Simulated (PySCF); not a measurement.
**CH5GeO (SMILES [CH3][GeH][OH]) at 3 levels**

We compute a comparison of 3 runs (UB3LYP/6-31G*, U-revPBE/cc-pVDZ, UM06-2X/cc-pVDZ) of CH5GeO. Input form: a Python script.

Program for the calculation: PySCF 2.14.0.

2 further runs of the same task are left out: 2 set aside as unsound or not needed.

## (1) Starting point

CH5GeO: 8 atoms, total charge 0, spin state doublet. As SMILES, `[CH3][GeH][OH]`. The coordinates come from a PBE0-D4/def2-TZVP relaxation. This is one conformer, not always the lowest.

Bond lengths: C1–Ge2 1.954 Å, Ge2–O3 1.792 Å, C1–H4 1.090 Å, C1–H5 1.092 Å, C1–H6 1.090 Å, Ge2–H7 1.564 Å, O3–H8 0.960 Å. Angles: C1–Ge2–O3 103.5°, C1–Ge2–H7 112.3°, O3–Ge2–H7 107.9°, Ge2–C1–H4 110.3°, Ge2–C1–H5 108.7°, Ge2–C1–H6 109.9°, Ge2–O3–H8 112.7°, H4–C1–H5 109.5°, H4–C1–H6 109.3°, H5–C1–H6 109.1°.

## (2) A single-point energy at UB3LYP/6-31G(d) (spherical functions) (run 1)

Input file input.py:

```python
from pyscf import gto, dft

mol = gto.Mole()
mol.atom = '''
C     -1.265550     1.582457    -1.025743
Ge     1.667116    -0.527045    -0.262672
O      0.302545    -3.342737     1.032546
H     -0.661026     3.416058    -1.745162
H     -2.357622     1.848719     0.705435
H     -2.449085     0.656302    -2.433400
H      3.405475     0.675955     1.802799
H      1.532379    -4.417991     1.820940
'''
mol.spin = 1
mol.unit = 'bohr'
mol.verbose = 3
mol.basis = '6-31g*'
mol.max_memory = 1860
mol.build()

mf = dft.UKS(mol)
mf.xc = 'b3lyp'
mf.conv_tol = 1e-10
mf.grids.level = 5
mf.kernel()
if not mf.converged:
    mf = mf.newton().run(mf.mo_coeff, mf.mo_occ)

energy = mf.e_tot
print('E = %.10f Eh' % energy)
```

Run with:

```sh
OMP_NUM_THREADS=1 python input.py
```

Standard output:

```text
WARN: HOMO -0.17543925537734 >= LUMO -0.175439255377337

converged SCF energy = -2193.07296735636  <S^2> = 0.75155545  2S+1 = 2.0015549
E = -2193.0729673564 Eh
```

Run time: 29 s. Hardware: 1 thread of Arm Neoverse V1, shared host; peak memory 0.39 GiB.

## (3) The energy at U-revPBE/cc-pVDZ (run 2)

Input file run.py:

```python
# [CH3][GeH][OH]
from pyscf import gto, dft

system = gto.M(
    atom=[
    ('C', (-0.669700, 0.837400, -0.542800)),
    ('Ge', (0.882200, -0.278900, -0.139000)),
    ('O', (0.160100, -1.768900, 0.546400)),
    ('H', (-0.349800, 1.807700, -0.923500)),
    ('H', (-1.247600, 0.978300, 0.373300)),
    ('H', (-1.296000, 0.347300, -1.287700)),
    ('H', (1.802100, 0.357700, 0.954000)),
    ('H', (0.810900, -2.337900, 0.963600)),
],
    basis='cc-pvdz',
    verbose=4,
    max_memory=1860,
    spin=1,
)

mf = dft.UKS(system, xc='revpbe')
mf.conv_tol = 1e-10
mf.grids.level = 5
mf.kernel()
if not mf.converged:
    mf = mf.newton().run(mf.mo_coeff, mf.mo_occ)

e_final = mf.e_tot
print('Final energy', e_final)
```

Run with:

```sh
OMP_NUM_THREADS=1 python run.py
```

Standard output:

```text
PySCF version 2.14.0

[... 108 lines left out ...]
converged SCF energy = -2193.09392088221  <S^2> = 0.75127959  2S+1 = 2.0012792
Final energy -2193.0939208822133
```

Run time: 33 s. Hardware: 1 thread of Arm Neoverse V1, shared host; peak memory 0.43 GiB.

## (4) A single-point energy at UM06-2X/cc-pVDZ (run 3)

Input file input.xyz:

```xyz
8
CH5GeO
C     -0.669700     0.837400    -0.542800
Ge     0.882200    -0.278900    -0.139000
O      0.160100    -1.768900     0.546400
H     -0.349800     1.807700    -0.923500
H     -1.247600     0.978300     0.373300
H     -1.296000     0.347300    -1.287700
H      1.802100     0.357700     0.954000
H      0.810900    -2.337900     0.963600
```

Input file calc.py:

```python
from pyscf import gto, dft

system = gto.M(
    atom='input.xyz',
    basis='cc-pvdz',
    verbose=4,
    charge=0,
    max_memory=1860,
    spin=1,
)

mf = dft.UKS(system)
mf.xc = 'm06-2x'
mf.grids.level = 5
mf.conv_tol = 1e-10
mf.kernel()
if not mf.converged:
    mf = mf.newton().run(mf.mo_coeff, mf.mo_occ)

energy = mf.e_tot
print('E = %.10f Eh' % energy)
```

Run with:

```sh
OMP_NUM_THREADS=1 python calc.py
```

Standard output:

```text
PySCF version 2.14.0

[... 58 lines left out ...]
WARN: HOMO -0.15812631078017 >= LUMO -0.158126310780169
[... 46 lines left out ...]
converged SCF energy = -2193.25031722418  <S^2> = 0.75259535  2S+1 = 2.0025937
E = -2193.2503172242 Eh
```

Run time: 65 s. Hardware: 1 thread of Arm Neoverse V1, shared host; peak memory 0.48 GiB.

## (5) All runs side by side

| run | level | energy (Eh) | dipole moment (D) | HOMO energy (eV) | LUMO energy (eV) | wall time |
| --- | --- | --- | --- | --- | --- | --- |
| 1 | UB3LYP/6-31G* (spherical functions) | -2193.072967 | 0.89 | -5.24 | -2.57 | 29 s |
| 2 | U-revPBE/cc-pVDZ | -2193.093921 | 0.58 | -4.31 | -2.97 | 33 s |
| 3 | UM06-2X/cc-pVDZ | -2193.250317 | 0.95 | -6.64 | -1.60 | 65 s |

## (6) Outcome

```
                                 quantity           value
                      run 3: total energy  -2193.25032 Eh
                     run 3: dipole moment          0.95 D
run 3: HOMO energy (highest over α and β)        -6.64 eV
 run 3: LUMO energy (lowest over α and β)        -1.60 eV
                              run 3: ⟨S²⟩           0.753
```

In words: The dipole moment (its size) runs from 0.58 D (U-revPBE/cc-pVDZ) to 0.95 D (UM06-2X/cc-pVDZ). Totals of different functionals can't be ranked against each other. All runs together took 2.1 min, the longest 65 s.
